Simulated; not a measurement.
# Pt on LaPb3 (111), part 2 of 4

Aim: for LaPb3, find the bulk's equilibrium cell, cut and relax a (111) slab, then find where and how strongly Pt adsorbs.

DFT PBEsol, scalar-relativistic, plane waves, PAW.

### Step 6. The clean surface, relaxed

The input, input.yaml:

```yaml
crystal:
  lattice:
    - [6.9036240325, 0.0, 0.0]
    - [-3.4518120163, 5.9787137904, 0.0]
    - [0.0, 0.0, 22.6367854186]
  atoms:
    - { symbol: La, position: [0.6666666667, 0.3333333333, 0.3754950115] }
    - { symbol: Pb, position: [0.1666666667, 0.8333333333, 0.3754950115] }
    - { symbol: Pb, position: [0.6666666667, 0.8333333333, 0.3754950115] }
    - { symbol: Pb, position: [0.1666666667, 0.3333333333, 0.3754950115] }
    - { symbol: La, position: [0.3333333333, 0.6666666667, 0.5] }
    - { symbol: Pb, position: [0.8333333333, 0.1666666667, 0.5] }
    - { symbol: Pb, position: [0.3333333333, 0.1666666667, 0.5] }
    - { symbol: Pb, position: [0.8333333333, 0.6666666667, 0.5] }
    - { symbol: La, position: [0.0, 0.0, 0.6245049885] }
    - { symbol: Pb, position: [0.5, 0.5, 0.6245049885] }
    - { symbol: Pb, position: [0.0, 0.5, 0.6245049885] }
    - { symbol: Pb, position: [0.5, 0.0, 0.6245049885] }
basis:
  ecutwfc: 420
kpoints:
  mp_grid: { grid: [6, 6, 1] }
hamiltonian:
  xc: pbesol
scf:
  occupations: { method: gaussian, width: 0.1 }
output:
  forces: true
  eigenvalues: true
  write_density: true
  write_potential: true
  elf: true
  volumetric_format: npy
relax:
  adjacent_minimum: "off"
  f_tol: 0.03
  max_steps: 70
  constraints: [{ sites: [0, 1, 2, 3] }]
efield:
  axis: 3
  dipole_correction: true
  ramp_width: 0.04
```

Run with:

```
dft run input.yaml --threads 4 --pin off --max-ram 10240MiB --backend cpu --events-out ev --progress --plain --runs-dir out
```

The program printed:

```text
Warning: RAYON_NUM_THREADS=4 ignored (pool sized by the plan → 4); use --threads N
Engine: dft, x86_64-unknown-linux-gnu
Pseudopotentials: kind: paw
Pseudopotential: La, paw, valence charge 11, recommended cutoff 420 eV (normal), La.paw
Pseudopotential: Pb, paw, valence charge 14, recommended cutoff 420 eV (normal), Pb.paw
Functional definition: PBEsol
  exchange = pbesol_x
  correlation = pbesol_c
Crystal: 12 atoms, lattice volume = 934.329 Å³
Basis set: ecut = 420 eV, 18327 PW (Γ), exchange–correlation on 96×96×320 points (8 copies of the dense FFT grid, shifted against one another)
Bands: 96, of which v1, the nominal top of the filled ones, is band 80 counted from 1 (79 counted from 0)
Symmetry: 6 space group operations
k-points: 7 of 36 (time reversal used)
Non-local potential: La, projectors of the file, l = 0: 3, l = 1: 2, l = 2: 2, l = 3: 3
Non-local potential: Pb, projectors of the file, l = 0: 2, l = 1: 2, l = 2: 2, l = 3: 2
PAW form: soft (Blöchl's): semilocal exchange-correlation on the pseudo side does not see the compensation charge
PAW frozen core: La, regenerated for the run's functional, and the local potential with it (the file was generated under x = pbe(κ = 0.804, μ = 0.2195149727645171), c = pbe(β = 0.06672455060314922))
PAW frozen core: Pb, regenerated for the run's functional, and the local potential with it (the file was generated under x = pbe(κ = 0.804, μ = 0.2195149727645171), c = pbe(β = 0.06672455060314922))
PAW one-centre angular grid: La, 590 points (default); XC on 64 Gauss nodes
PAW one-centre angular grid: Pb, 590 points (default); XC on 64 Gauss nodes
Initial density: superposition of atomic densities (neutral atoms: chi_scale 0, normalization atom), corrected by the library's trained network
Initial wavefunctions: pseudopotential atomic-orbital guess
Functional: x = pbesol(κ = 0.804, μ = 0.12345679012345678), c = pbesol(β = 0.046)
SCF iter   1: F=—  HF=-124281.005213 eV  |F-HF|=—  |Δ(HF+E_count)|=         —  Δρ=2.31e-3  dr2=2.62e-1  ethr=1.77e-3  p=0.000 e·Å  D=3.13e-14 V/Å  ΔV_dip=-0.00 eV  dr2_dipole=4.67e-8  V_vac-E_F(+/−)=3.69/3.69 eV  ⟨swp⟩=6.9  Hψ=3031  notcnv=0
efield: sawtooth ramp at fractional position 0.9800 (placed from the atoms, in the widest stretch of the axis that holds none; the zero of the levels goes with the place), width 0.0400; the density the first Hamiltonian is built on has a dipole p = 0.000 e·Å; the dipole correction subtracts the counter field D = 3.13e-14 V/Å, which shifts the + side's vacuum level by -0.00 eV against the − side's; the planar-averaged density in the ramp window peaks in size at 9.4e-6 e/Å³
preconditioner: auto → LDOS  [metal: Δε(μ)=0.095 eV  Ē_g=14.247 eV  σ=0.100 eV  W_gap=0.43  n_scr=134 (ndim 8)  ℏωp=15.0 eV  f_vac=0.557  D(μ)=5.15/eV (n_scr^D=6)  β→1.0]
SCF iter   2: F=—  HF=-124280.999464 eV  |F-HF|=—  |Δ(HF+E_count)|=   5.75e-3  Δρ=1.50e-3  dr2=1.28e-1  ethr=1.65e-4  p=-0.000 e·Å  D=-4.77e-6 V/Å  ΔV_dip=0.00 eV  dr2_dipole=2.57e-7  V_vac-E_F(+/−)=3.51/3.51 eV  ⟨swp⟩=3.9  Hψ=1533  notcnv=0  defer=62
SCF iter   3: F=—  HF=-124280.984002 eV  |F-HF|=—  |Δ(HF+E_count)|=   1.55e-2  Δρ=4.21e-4  dr2=1.01e-2  ethr=8.02e-5  p=0.000 e·Å  D=1.49e-6 V/Å  ΔV_dip=-0.00 eV  dr2_dipole=3.84e-9  V_vac-E_F(+/−)=3.57/3.57 eV  ⟨swp⟩=3.9  Hψ=1298  notcnv=0  defer=62
SCF iter   4: F=—  HF=-124280.982708 eV  |F-HF|=—  |Δ(HF+E_count)|=   1.29e-3  Δρ=1.04e-4  dr2=2.27e-4  ethr=6.36e-6  p=-0.000 e·Å  D=-4.63e-8 V/Å  ΔV_dip=0.00 eV  dr2_dipole=5.97e-11  V_vac-E_F(+/−)=3.56/3.56 eV  ⟨swp⟩=2.3  Hψ=954  notcnv=0  defer=62
SCF iter   5: F=—  HF=-124280.982722 eV  |F-HF|=—  |Δ(HF+E_count)|=   1.34e-5  Δρ=3.96e-5  dr2=2.37e-5  ethr=1.43e-7  p=-0.000 e·Å  D=-4.01e-8 V/Å  ΔV_dip=0.00 eV  dr2_dipole=5.33e-11  V_vac-E_F(+/−)=3.55/3.55 eV  ⟨swp⟩=2.4  Hψ=1201  notcnv=0  defer=62
SCF iter   6: F=-124280.982721 eV  HF=-124280.982721 eV  |F-HF|=1.95e-7  |Δ(HF+E_count)|=   6.16e-7  Δρ=1.15e-5  dr2=1.88e-6  ethr=1.42e-8  p=-0.000 e·Å  D=-8.76e-8 V/Å  ΔV_dip=0.00 eV  dr2_dipole=6.57e-13  V_vac-E_F(+/−)=3.55/3.55 eV  ⟨swp⟩=27.1  Hψ=8462  notcnv=0
SCF 1 converged in 6 iterations: F = -124280.982721 eV  dr2 = 1.88e-6
relax step   1: F+E_penalty+E_count = -124280.98272141 eV  Δ(F+E_penalty+E_count) = +0.000e0 eV  max|allowed force component| = 8.598e-1 eV/Å  Δτ_max = 0.0000 Å  (6 SCF iters, dr2 threshold 2.25e-5 eV, accepted)
[... 12 lines left out ...]
relax step   2: F+E_penalty+E_count = -124281.10381326 eV  Δ(F+E_penalty+E_count) = -1.211e-1 eV  max|allowed force component| = 1.079e-1 eV/Å  Δτ_max = 0.1994 Å  (5 SCF iters, dr2 threshold 4.62e-5 eV, accepted)
[... 12 lines left out ...]
relax step   3: F+E_penalty+E_count = -124281.11359764 eV  Δ(F+E_penalty+E_count) = -9.784e-3 eV  max|allowed force component| = 2.890e-2 eV/Å  Δτ_max = 0.0412 Å  (8 SCF iters, accepted)
WARN: The output density's exchange-correlation potential varies sharply where the density is thin. Do not read a vacuum level from v_tot or v_xc, or from such a field of the output density. On a cell that repeats whose density bears no net charge and no dipole along the vacuum's axis use v_es (v_loc + v_h of the components); under efield.dipole_correction with no amplitude use v_es + v_field, which holds any external_charges[].barrier, or the levels of the report's work_function block, which leave it out; under a non-zero efield.amplitude the vacuum is tilted and has no level; on a cell that repeats and bears such a dipole with no correction it is tilted too, and efield.dipole_correction with no amplitude gives each side of its ramp a level where efield: is served; in a cell that repeats whose density bears a net charge (total_charge, or a fill off its count) it is curved and has none; of a slab under crystal.periodic whose density bears no net charge use v_es, which has a level on each side, short of where the two are joined; of another it falls or rises all the way out and has none; of a slab beside external_charges read slab_vacuum_level instead, which it has where they leave it neutral. The grid or the basis barely resolves most such structure, and the values can differ between equally converged runs; as a rule a tighter scf.convergence.dr2_threshold does not remove it. Where the density itself ripples (under the LDA too) a higher basis.ecutwfc lessens it. The files hold the spikes' plane waves up to the density's cutoff. Files: v_tot_of_output_density and the like, and their columns of v_z.tsv (output.write_potential); v_xc_of_output_density and the like, and their columns of v_comp_z.tsv (output.write_potential_components). Measured: with its Gaussian average of σ = 0.25 Å subtracted twice, the exchange-correlation potential is over 0.1 eV at 1605 of the grid points where the equally averaged density (valence and model cores) is under 1e-3 e/Å³, and 1.27 eV at the most among them, at an averaged density of 2.7e-8 e/Å³. See output.write_potential in the manual, Limitations
SCF converged after 8 iterations
Free energy (F): -124281.113598 eV
Harris-Foulkes:  -124281.113598 eV  (|F-HF|=1.15e-9)
Internal energy: -124281.091780 eV  (E = F + TS)
E sigma→0 (E₀):  -124281.102689 eV
Entropy (-TS):   -0.021817 eV (-1.818 meV/atom)
Fermi energy:    2.280059 eV
Dipole field:    D = -0.008028 V/Å  (p = -0.041453 e·Å, saw-weighted, corrected)
Work function:   Φ+ = 3.7532 eV   Φ− = 3.5715 eV
Levels:          The Fermi level and band energies are counted from a zero that moves with the ramp; work functions are not
--- Per-component energies (eV) ---
  E_band       = -1832.647195
  E_kinetic    = 3185.530915
  E_local      = -95842.565546  (includes V_loc(G=0)·N_el)
  E_nonlocal   = 3457.264800
  E_hartree    = 46119.018257
  E_xc         = -2380.395645
  E_vxc        = -1630.157954  (∫ρ·V_xc dr)
  E_paw        = -108303.265854  (= ΣΔE_a)
  E_vpaw       = -3240.738124  (= ΣTr[D̂ρ^β])
  E_aug_tail   = 0.000418  (compensation charges beyond the density's cutoff)
  E_efield     = 0.000166  (sawtooth field / dipole correction)
  E_vefield    = -0.013171  (∫n·V_field dr)
  E_ewald      = 29482.253131
  E_core_change = 1.067578  (= ΣΔE_core)
  E_smearing   = -0.021817  (= −TS)
  E_closure    = 0.000000  (closes the sum)
  Σ components = -124281.113598   (vs F -124281.113598, Δ=0.00e0)
--- Forces (eV/Å), atoms counted from 1 ---
  atom   1  La    -0.00000000    -0.00000000     0.76614114
  atom   2  Pb    -0.01278396     0.00738082    -0.23933348
  atom   3  Pb     0.01278396     0.00738082    -0.23933348
  atom   4  Pb     0.00000000    -0.01476165    -0.23933348
  atom   5  La     0.00000000     0.00000000    -0.01576544
  atom   6  Pb    -0.00259783     0.00149986    -0.02889652
  atom   7  Pb     0.00259783     0.00149986    -0.02889652
  atom   8  Pb     0.00000000    -0.00299972    -0.02889652
  atom   9  La     0.00000000     0.00000000     0.01910719
  atom  10  Pb    -0.01970338     0.01137575     0.01173688
  atom  11  Pb     0.01970338     0.01137575     0.01173688
  atom  12  Pb     0.00000000    -0.02275151     0.01173688
  max |Σ_I F_I| component: 3.54e-6 eV/Å
--- Band table (eV; the first three rows and the last of 7) ---
  k-point 0: bands = ["-30.9521", "-30.7963", "-30.5749", "-14.9996", "-14.7570", "-14.7570", "-14.7268", "-14.6852", "-14.6369", "-14.6182", "-14.6182", "-14.6045", "-14.6045", "-14.6020", "-14.5798", "-14.5683", "-14.5449", "-14.5449", "-14.5251", "-14.5251", "-14.5124", "-14.5124", "-14.4939", "-14.4939", "-14.4590", "-14.4495", "-14.4474", "-14.4412", "-14.4412", "-14.4145", "-14.3967", "-14.3967", "-14.3796", "-14.3796", "-14.3584", "-14.3584", "-14.3540", "-14.3540", "-14.3423", "-14.3423", "-14.3383", "-14.3108", "-14.3108", "-14.2680", "-14.2680", "-14.2377", "-14.2377", "-14.2342", "-14.2093", "-14.2002", "-14.2002", "-14.1845", "-14.1767", "-14.1767", "-14.1734", "-14.1710", "-14.0904", "-8.4190", "-7.4319", "-6.4453", "-5.7746", "-5.7746", "-5.1485", "-5.1485", "-4.6393", "-4.6393", "-1.5530", "-0.8864", "-0.4839", "0.0836", "0.1235", "0.1235", "0.6758", "0.6758", "0.9522", "0.9522", "1.1826", "2.0929", "2.0929", "2.3786", "2.3786", "3.2352", "3.2782", "3.4996", "3.6788", "3.6788", "3.7120", "3.7221", "3.7221", "3.7805", "3.7981", "3.8005", "3.8005", "3.8264", "3.8264", "3.8585"]
[... 3 lines left out ...]
--- Relaxed structure (3 steps of the walk, 3 accepted, 0 SCFs on fresh bases) ---
  F+E_penalty+E_count = -124281.11359764 eV   max|allowed force component| = 2.890e-2 eV/Å
  atoms:
    - { symbol: La, position: [0.6666666666666667, 0.33333333333333337, 0.3754950115] }
    - { symbol: Pb, position: [0.16666666666666663, 0.8333333333333335, 0.3754950115] }
    - { symbol: Pb, position: [0.6666666666666667, 0.8333333333333334, 0.3754950115] }
    - { symbol: Pb, position: [0.16666666666666669, 0.33333333333333337, 0.3754950115] }
    - { symbol: La, position: [0.33333333333333337, 0.6666666666666669, 0.5002786658975051] }
    - { symbol: Pb, position: [0.8309087499838699, 0.1690912500161304, 0.4983934327650493] }
    - { symbol: Pb, position: [0.3381825000322607, 0.16909125001613037, 0.4983934327650493] }
    - { symbol: Pb, position: [0.8309087499838698, 0.6618174999677394, 0.4983934327650493] }
    - { symbol: La, position: [-7.262751783859535e-35, -3.0334016555381194e-34, 0.6138773304079375] }
    - { symbol: Pb, position: [0.4996875495249761, 0.500312450475024, 0.6270528347997193] }
    - { symbol: Pb, position: [0.0006249009500478298, 0.5003124504750239, 0.6270528347997193] }
    - { symbol: Pb, position: [0.4996875495249762, -0.0006249009500478124, 0.6270528347997193] }
```

It took 20 s on 4 threads of AMD EPYC 9R45 (Zen 5), shared host; peak memory 2.2 GiB.

Step by step:

```
step  energy from step 1 (eV/cell)  largest force component (eV/Å)
   1                        0.0000                          0.8598
   2                       -0.1211                          0.1079
   3                       -0.1309                          0.0289
```

Step 1 is the start.

The cell repeats along c, and a dipole correction in the vacuum removes the field between the copies.

Atoms 1, 2, 3, 4 (counted from 1; the input counts from 0) are held at their places.

This gives work function 3.75 eV (top face), 3.57 eV (bottom face); dipole along +c -0.041 e·Å per cell.

Plane-averaged electrostatic potential energy of an electron across the slab, counted from the Fermi level:

(z (Å), V (eV)): (2.55, 3.57), (2.83, 3.57), (3.40, 3.57), (3.68, 3.57), (3.96, 3.57), (4.24, 3.57), (4.81, 3.56), (5.09, 3.55), (5.38, 3.53), (5.66, 3.50), (6.23, 3.32), (6.51, 3.10), (6.79, 2.68), (7.07, 1.86), (7.64, -3.53), (7.92, -8.99), (8.21, -12.04), (8.77, -12.17), (9.05, -9.37), (9.34, -4.05), (9.62, -0.24), (10.19, -0.29), (10.47, -4.29), (10.75, -9.56), (11.04, -12.26), (11.60, -11.99), (11.88, -8.79), (12.17, -3.36), (12.45, -0.08), (13.02, -0.74), (13.30, -4.43), (13.58, -9.40), (13.87, -12.02), (14.43, -11.58), (14.71, -8.40), (15.00, -3.46), (15.56, 2.05), (15.85, 2.87), (16.13, 3.29), (16.41, 3.51), (16.98, 3.69), (17.26, 3.72), (17.54, 3.73), (17.83, 3.74), (18.39, 3.75), (18.68, 3.75), (18.96, 3.75), (19.24, 3.75), (19.81, 3.75), (20.09, 3.75)

Density in a lattice plane of the grid's cell (edges 6.90 and 6.90 Å, at 0.375 of the third edge), which holds La and Pb.

Ten even steps from '0' (0.09 e/Å³) to '9' (9.25 e/Å³):
```
000012210000000012210000
001256410000001256410000
002698410000003698410000
014885200000014885200000
013431000000013431000000
011100000000011100000000
000000000000000000000000
000000000000000000000000
000000000000000000000000
000000000000000000000000
000012210000000011110000
001256410000001111110000
002698410000001111110000
014885200000011111100000
013431000000011111000000
011100000000011100000000
000000000000000000000000
000000000000000000000000
000000000000000000000000
000000000000000000000000
```
Columns run along the first of these edges and rows up along the second, over one cell in 24 and 20 even steps from the bottom left corner. Atoms in the plane (fractional): La at (0.67, 0.33), Pb at (0.17, 0.83), Pb at (0.67, 0.83), Pb at (0.17, 0.33).

ELF in the same plane.

Ten even steps from '0' (0.00) to '9' (0.84):
```
233443344443344443344332
344310144433444310144332
343000144333443000144333
441001343323441000344333
442124433233442124444344
444444322233444444443344
444433222223444444322344
444332222223444432111234
333333333333333222332212
334444444443222368886312
344443344443125999998412
444300144442269964799413
442000144431598301797224
441001344423897115984234
442123444214898689841244
444444443114899997312344
344433333212577642123333
333333344321222222344333
222234444432112344444322
223344444443334444444332
```
Columns run along the first of these edges and rows up along the second, over one cell in 24 and 20 even steps from the bottom left corner. Atoms in the plane (fractional): La at (0.67, 0.33), Pb at (0.17, 0.83), Pb at (0.67, 0.83), Pb at (0.17, 0.33).

Both are smooth fields of the valence electrons: close to the nuclei they are not physical.

Outside the cores ELF peaks at 0.50 beside Pb, off the lines to its neighbours, 1.6 Å from Pb.

(Part 2 of 4 ends here.)
